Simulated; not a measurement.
# O + HNa (NaHO) (triplet): an exchange reaction of three atoms

How does the energy of O + HNa (the system O + HNa), spin multiplicity 3 change over two coordinates at once? A grid of runs gives the map.

Method: UKS PBE0-D4/def2-SVPD; program: unnamed code.

**1. The part O (triplet) alone**

The input, input.yaml:

```yaml
crystal:
  periodic: [false, false, false]
  atoms:
    - { symbol: O, position_ang: [0.0, 0.0, 0.0] }
magnetization:
  spin_polarized: true
  initial_magnetization: 2
basis:
  gaussian: { orbitals: def2-SVPD }
hamiltonian:
  xc: pbe0
```

Command:

```console
dft run input.yaml --threads 1 --pin off --max-ram 2560MiB --backend cpu --events-out ev --progress --plain --runs-dir out
```

Log:

```text
Warning: RAYON_NUM_THREADS=1 ignored (pool sized by the plan → 1); use --threads N
Engine: dft, aarch64-unknown-linux-gnu
Functional definition: PBE0
  parameter a = 0.25
  parameter kappa = 0.804
  parameter beta = 0.06672455060314922
  exchange = (1 - a)*pbe_x(kappa = kappa, mu = beta*pi^2/3) + a*exact_x
  correlation = pbe_c(beta = beta)
155 factors; their error is unknown
mean field evaluation 1: about -2038.8666 eV, gradient 5.7e0 eV
mean field evaluation 2: about -2038.9488 eV, gradient 3.1e0 eV
mean field evaluation 4: about -2038.9886 eV, gradient 3.8e-2 eV
mean field evaluation 8: about -2039.0019 eV, gradient 7.1e-4 eV
mean field -2039.00185026 eV, -74.9319359120 hartree, gradient 2.4e-5 eV, S^2 2.003727; 0 other end points of the search recorded, 0 dependent functions left out
reference -2039.00187635 eV, -74.9319368706 hartree; 5, 3 occupied and 18, 20 virtual orbitals, 155 factors
Total energy: -2039.00187635 eV, -74.9319368706 hartree
```

Run time: 0.14 s. Hardware: 1 thread of Arm Neoverse V2, shared host; peak memory 0.062 GiB.

**2. The part NaH alone**

The input, input.yaml:

```yaml
crystal:
  periodic: [false, false, false]
  atoms:
    - { symbol: H, position_ang: [0.0, 0.0, 0.0] }
    - { symbol: Na, position_ang: [1.97, 0.0, 0.0] }
basis:
  gaussian: { orbitals: def2-SVPD }
hamiltonian:
  xc: pbe0
  dispersion: d4
output:
  forces: true
relax:
  f_tol: 0.003
  max_steps: 120
```

Command:

```console
dft run input.yaml --threads 1 --pin off --max-ram 2560MiB --backend cpu --events-out ev --progress --plain --runs-dir out
```

Log, shortened:

```text
Warning: RAYON_NUM_THREADS=1 ignored (pool sized by the plan → 1); use --threads N
[...]
[... 1 set-up line as earlier in the session ...]
[...]
243 factors; integrals over basis functions are off by at most 3.4e-4 eV
[...]
mean field -4426.75924908 eV, -162.6804018386 hartree, gradient 6.7e-6 eV, S^2 0.000000; 0 other end points of the search recorded, 0 dependent functions left out
[...]
reference -4426.75928720 eV, -162.6804032392 hartree; 6, 6 occupied and 20, 20 virtual orbitals, 243 factors
relax step   1: F+E_penalty+E_count = -4426.77326932 eV  Δ(F+E_penalty+E_count) = +0.000e0 eV  max|allowed force component| = 3.444e-1 eV/Å  Δτ_max = 0.0000 Å  (20 SCF iters, accepted)
[...]
relax step   3: F+E_penalty+E_count = -4426.78803534 eV  Δ(F+E_penalty+E_count) = -7.022e-3 eV  max|allowed force component| = 3.118e-2 eV/Å  Δτ_max = 0.0232 Å  (19 SCF iters, accepted)
[...]
relax step   4: F+E_penalty+E_count = -4426.78813462 eV  Δ(F+E_penalty+E_count) = -9.928e-5 eV  max|allowed force component| = 1.193e-3 eV/Å  Δτ_max = 0.0033 Å  (15 SCF iters, accepted)
243 factors; integrals over basis functions are off by at most 3.0e-4 eV
[...]
mean field -4426.77424146 eV, -162.6809527984 hartree, gradient 3.4e-5 eV, S^2 0.000000; 1 other end points of the search recorded, 0 dependent functions left out
[...]
reference -4426.77427886 eV, -162.6809541726 hartree; 6, 6 occupied and 20, 20 virtual orbitals, 243 factors
Total energy: -4426.78817201 eV, -162.6814647367 hartree
Atom 0 at     0.041026     0.000000     0.000000 Å, force     0.001193     0.000000    -0.000000 eV/Å
Atom 1 at     1.928974    -0.000000    -0.000000 Å, force    -0.001193     0.000000     0.000000 eV/Å
Dipole moment:     1.289252    -0.000000    -0.000000 e Å
```

It took 1.5 s on 1 thread of Arm Neoverse V2, shared host; peak memory 0.083 GiB.

Energy and force along the way:

| step | energy from step 1 (eV) | largest force component (eV/Å) |
| --- | --- | --- |
| 1 | 0.0000 | 0.3444 |
| 2 | -0.0077 | 0.2782 |
| 3 | -0.0148 | 0.0312 |
| 4 | -0.0149 | 0.0012 |

The bond:

| bond | before (Å) | after (Å) | change (Å) |
| --- | --- | --- | --- |
| H1–Na2 | 1.970 | 1.888 | -0.082 |

**3. The grid**

The axes are (1) distance O1–H2: 15 values from 0.776 to 2.376 Å; (2) distance H2–Na3: 15 values from 1.576 to 3.176 Å.

Nothing else is relaxed (the angle O1–H2–Na3 is fixed at 90 degrees). Energies count from O far from the relaxed HNa (each part in its own basis).

Of the runs on the grid, 3 are shown in the steps below; the others differ only in the two coordinates.

**4. Grid point distance O1–H2 = 1.677 Å, distance H2–Na3 = 2.745 Å**

The input, input.yaml:

```yaml
crystal:
  periodic: [false, false, false]
  atoms:
    - { symbol: O, position_ang: [-1.677, 0.0, 0.0] }
    - { symbol: H, position_ang: [0.0, 0.0, 0.0] }
    - { symbol: Na, position_ang: [0.0, 2.745, 0.0] }
magnetization:
  spin_polarized: true
  initial_magnetization: 2
basis:
  gaussian: { orbitals: def2-SVPD }
hamiltonian:
  xc: pbe0
  dispersion: d4
output:
  forces: true
```

Command:

```console
dft run input.yaml --threads 1 --pin off --max-ram 2560MiB --backend cpu --events-out ev --progress --plain --runs-dir out
```

Log, shortened:

```text
Warning: RAYON_NUM_THREADS=1 ignored (pool sized by the plan → 1); use --threads N
[...]
[... 1 set-up line as earlier in the session ...]
[...]
459 factors; integrals over basis functions are off by at most 6.0e-4 eV
[...]
mean field -6466.45207130 eV, -237.6377305017 hartree, gradient 3.6e-6 eV, S^2 2.012788; 1 other end points of the search recorded, 0 dependent functions left out
[...]
reference -6466.45211179 eV, -237.6377319896 hartree; 11, 9 occupied and 38, 40 virtual orbitals, 459 factors
Total energy: -6466.50285135 eV, -237.6395966339 hartree
Atom 0 at    -1.677000     0.000000     0.000000 Å, force     1.854873     0.380760    -0.000000 eV/Å
Atom 1 at     0.000000     0.000000     0.000000 Å, force    -1.622255     0.637383     0.000000 eV/Å
Atom 2 at     0.000000     2.745000     0.000000 Å, force    -0.232617    -1.018143    -0.000000 eV/Å
Dipole moment:     0.508443     1.710866     0.000000 e Å
```

Run time: 2.6 s. Hardware: 1 thread of Arm Neoverse V2, shared host; peak memory 0.11 GiB.

That is −69 kJ/mol from the zero.

**5. Grid point distance O1–H2 = 0.992 Å, distance H2–Na3 = 2.745 Å**

Edit input.yaml of step 4 so:

```diff
@@ -3,3 +3,3 @@
   atoms:
-    - { symbol: O, position_ang: [-1.677, 0.0, 0.0] }
+    - { symbol: O, position_ang: [-0.992, 0.0, 0.0] }
     - { symbol: H, position_ang: [0.0, 0.0, 0.0] }
```

Command:

```console
dft run input.yaml --threads 1 --pin off --max-ram 2560MiB --backend cpu --events-out ev --progress --plain --runs-dir out
```

Log, shortened:

```text
Warning: RAYON_NUM_THREADS=1 ignored (pool sized by the plan → 1); use --threads N
[...]
[... 1 set-up line as earlier in the session ...]
[...]
459 factors; integrals over basis functions are off by at most 1.4e-3 eV
[...]
mean field -6468.66253256 eV, -237.7189634547 hartree, gradient 2.2e-6 eV, S^2 2.002660; 1 other end points of the search recorded, 0 dependent functions left out
[...]
reference -6468.66256737 eV, -237.7189647340 hartree; 11, 9 occupied and 38, 40 virtual orbitals, 459 factors
Total energy: -6468.69945471 eV, -237.7203203188 hartree
Atom 0 at    -0.992000     0.000000     0.000000 Å, force     0.442106     0.134474    -0.000000 eV/Å
Atom 1 at     0.000000     0.000000     0.000000 Å, force    -0.393510    -0.148117     0.000000 eV/Å
Atom 2 at     0.000000     2.745000     0.000000 Å, force    -0.048597     0.013643     0.000000 eV/Å
Dipole moment:     0.003286     0.038950     0.000000 e Å
```

Wall time 2.7 s (1 thread of Arm Neoverse V2, shared host); peak memory 0.11 GiB.

Energy on the map's scale: −281 kJ/mol.

**6. The run at distance O1–H2 = 2.229 Å, distance H2–Na3 = 1.703 Å**

The input, input.yaml:

```yaml
crystal:
  periodic: [false, false, false]
  atoms:
    - { symbol: O, position_ang: [-2.229, 0.0, 0.0] }
    - { symbol: H, position_ang: [0.0, 0.0, 0.0] }
    - { symbol: Na, position_ang: [0.0, 1.703, 0.0] }
magnetization:
  spin_polarized: true
  initial_magnetization: 2
basis:
  gaussian: { orbitals: def2-SVPD }
hamiltonian:
  xc: pbe0
  dispersion: d4
output:
  forces: true
```

Command:

```console
dft run input.yaml --threads 1 --pin off --max-ram 2560MiB --backend cpu --events-out ev --progress --plain --runs-dir out
```

Log, shortened:

```text
Warning: RAYON_NUM_THREADS=1 ignored (pool sized by the plan → 1); use --threads N
[...]
[... 1 set-up line as earlier in the session ...]
[...]
459 factors; integrals over basis functions are off by at most 5.3e-4 eV
[...]
mean field -6466.50439245 eV, -237.6396532683 hartree, gradient 7.1e-6 eV, S^2 2.017461; 4 other end points of the search recorded, 0 dependent functions left out
[...]
reference -6466.50443244 eV, -237.6396547381 hartree; 11, 9 occupied and 38, 40 virtual orbitals, 459 factors
Total energy: -6466.52091614 eV, -237.6402605029 hartree
Atom 0 at    -2.229000     0.000000     0.000000 Å, force     0.894166     0.400036     0.000000 eV/Å
Atom 1 at     0.000000     0.000000     0.000000 Å, force    -0.370572    -1.567288    -0.000000 eV/Å
Atom 2 at     0.000000     1.703000     0.000000 Å, force    -0.523594     1.167252    -0.000000 eV/Å
Dipole moment:     0.750068     1.357982     0.000000 e Å
```

It took 3.1 s on 1 thread of Arm Neoverse V2, shared host; peak memory 0.11 GiB.

On the map this point reads −71 kJ/mol.

**7. Energy over the grid**

225 points were computed. Energies in kJ/mol, from O far from the relaxed HNa (each part in its own basis):

| distance H2–Na3 (Å) ↓, distance O1–H2 (Å) → | 0.776 | 0.828 | 0.903 | 0.992 | 1.090 | 1.196 | 1.308 | 1.426 | 1.549 | 1.677 | 1.809 | 1.945 | 2.085 | 2.229 | 2.376 |
| --- | --- | --- | --- | --- | --- | --- | --- | --- | --- | --- | --- | --- | --- | --- | --- |
| 3.176 | −123 | −205 | −264 | −279 | −258 | −214 | −161 | −109 | −65 | −30 | −4 | 15 | 31 | 42 | 51 |
| 3.029 | −123 | −205 | −265 | −280 | −259 | −216 | −165 | −116 | −74 | −42 | −18 | 0 | 14 | 26 | 35 |
| 2.885 | −122 | −205 | −265 | −281 | −260 | −218 | −170 | −123 | −85 | −55 | −33 | −16 | −2 | 9 | 19 |
| 2.745 | −122 | −204 | −264 | −281 | −261 | −221 | −175 | −131 | −96 | −69 | −48 | −32 | −19 | −7 | 3 |
| 2.609 | −120 | −202 | −263 | −280 | −262 | −223 | −180 | −139 | −107 | −82 | −63 | −48 | −35 | −23 | −12 |
| 2.477 | −116 | −198 | −260 | −277 | −260 | −224 | −183 | −147 | −118 | −95 | −78 | −63 | −50 | −38 | −27 |
| 2.349 | −112 | −194 | −256 | −274 | −259 | −224 | −186 | −152 | −126 | −106 | −90 | −76 | −63 | −51 | −40 |
| 2.226 | −105 | −189 | −251 | −270 | −256 | −224 | −189 | −158 | −134 | −116 | −100 | −87 | −74 | −62 | −51 |
| 2.108 | −96 | −180 | −243 | −264 | −251 | −222 | −190 | −163 | −141 | −124 | −110 | −96 | −83 | −71 | −59 |
| 1.996 | −82 | −166 | −231 | −253 | −243 | −217 | −189 | −164 | −146 | −130 | −116 | −103 | −90 | −77 | −66 |
| 1.890 | −62 | −147 | −214 | −238 | −231 | −208 | −184 | −163 | −146 | −132 | −119 | −105 | −92 | −80 | −68 |
| 1.792 | −34 | −122 | −190 | −218 | −214 | −195 | −174 | −156 | −142 | −129 | −116 | −103 | −90 | −78 | −66 |
| 1.703 | 1 | −88 | −160 | −191 | −191 | −176 | −159 | −144 | −133 | −121 | −109 | −96 | −83 | −71 | −58 |
| 1.628 | 42 | −50 | −125 | −160 | −165 | −154 | −141 | −129 | −119 | −109 | −98 | −86 | −73 | −60 | −47 |
| 1.576 | 71 | −20 | −95 | −134 | −141 | −134 | −124 | −115 | −107 | −98 | −87 | −75 | −62 | −49 | −36 |

On the same grid, ⟨S²⟩ (ħ²):

```
distance H2–Na3 (Å) ↓, distance O1–H2 (Å) →  0.776  0.828  0.903  0.992  1.090  1.196  1.308  1.426  1.549  1.677  1.809  1.945  2.085  2.229  2.376
                                      3.176  2.002  2.002  2.002  2.003  2.003  2.004  2.006  2.010  2.015  2.021  2.022  2.017  2.016  2.064  2.125
                                      3.029  2.002  2.002  2.002  2.003  2.003  2.004  2.006  2.009  2.014  2.017  2.017  2.014  2.017  2.042  2.080
                                      2.885  2.002  2.002  2.002  2.003  2.003  2.004  2.006  2.009  2.012  2.015  2.014  2.013  2.018  2.032  2.054
                                      2.745  2.002  2.002  2.002  2.003  2.003  2.004  2.006  2.008  2.011  2.013  2.013  2.013  2.018  2.027  2.041
                                      2.609  2.002  2.002  2.002  2.003  2.003  2.004  2.006  2.008  2.010  2.011  2.012  2.014  2.018  2.024  2.033
                                      2.477  2.002  2.002  2.002  2.003  2.003  2.004  2.005  2.007  2.010  2.011  2.012  2.014  2.017  2.022  2.028
                                      2.349  2.002  2.002  2.002  2.003  2.003  2.004  2.005  2.007  2.009  2.010  2.012  2.014  2.017  2.021  2.025
                                      2.226  2.002  2.002  2.002  2.002  2.003  2.004  2.005  2.007  2.009  2.010  2.011  2.014  2.017  2.020  2.023
                                      2.108  2.002  2.002  2.002  2.002  2.003  2.004  2.005  2.006  2.008  2.010  2.011  2.014  2.016  2.019  2.021
                                      1.996  2.002  2.002  2.002  2.002  2.003  2.004  2.005  2.006  2.008  2.010  2.011  2.014  2.016  2.018  2.020
                                      1.890  2.002  2.002  2.002  2.002  2.003  2.003  2.005  2.006  2.008  2.009  2.011  2.013  2.016  2.018  2.020
                                      1.792  2.002  2.002  2.002  2.002  2.003  2.003  2.005  2.006  2.007  2.009  2.011  2.013  2.015  2.018  2.019
                                      1.703  2.002  2.002  2.002  2.002  2.003  2.003  2.004  2.006  2.007  2.009  2.011  2.013  2.015  2.018  2.019
                                      1.628  2.002  2.002  2.002  2.002  2.003  2.003  2.004  2.006  2.007  2.009  2.011  2.013  2.015  2.017  2.019
                                      1.576  2.002  2.002  2.002  2.002  2.003  2.003  2.004  2.006  2.007  2.009  2.011  2.013  2.015  2.018  2.019
```

**8. Results**

```
               quantity                                                                                                                                                    value
           lowest point                                                                                         distance O1–H2 = 0.992 Å, distance H2–Na3 = 2.745 Å, −281 kJ/mol
 highest computed point                                                                         distance O1–H2 = 0.776 Å, distance H2–Na3 = 1.576 Å, 351 kJ/mol above the lowest
              ⟨S²⟩ (ħ²)  2.002 at distance O1–H2 = 0.776 Å, distance H2–Na3 = 1.576 Å to 2.125 at distance O1–H2 = 2.376 Å, distance H2–Na3 = 3.176 Å; 2.003 at the lowest point
time for the whole task                                                                                                                          11 min on 1 thread, shared host
```

What this shows: The lowest computed point is at distance O1–H2 = 0.992 Å, distance H2–Na3 = 2.745 Å, −281 kJ/mol from O far from the relaxed HNa (each part in its own basis). The highest computed point, distance O1–H2 = 0.776 Å, distance H2–Na3 = 1.576 Å, lies 351 kJ/mol above the lowest.
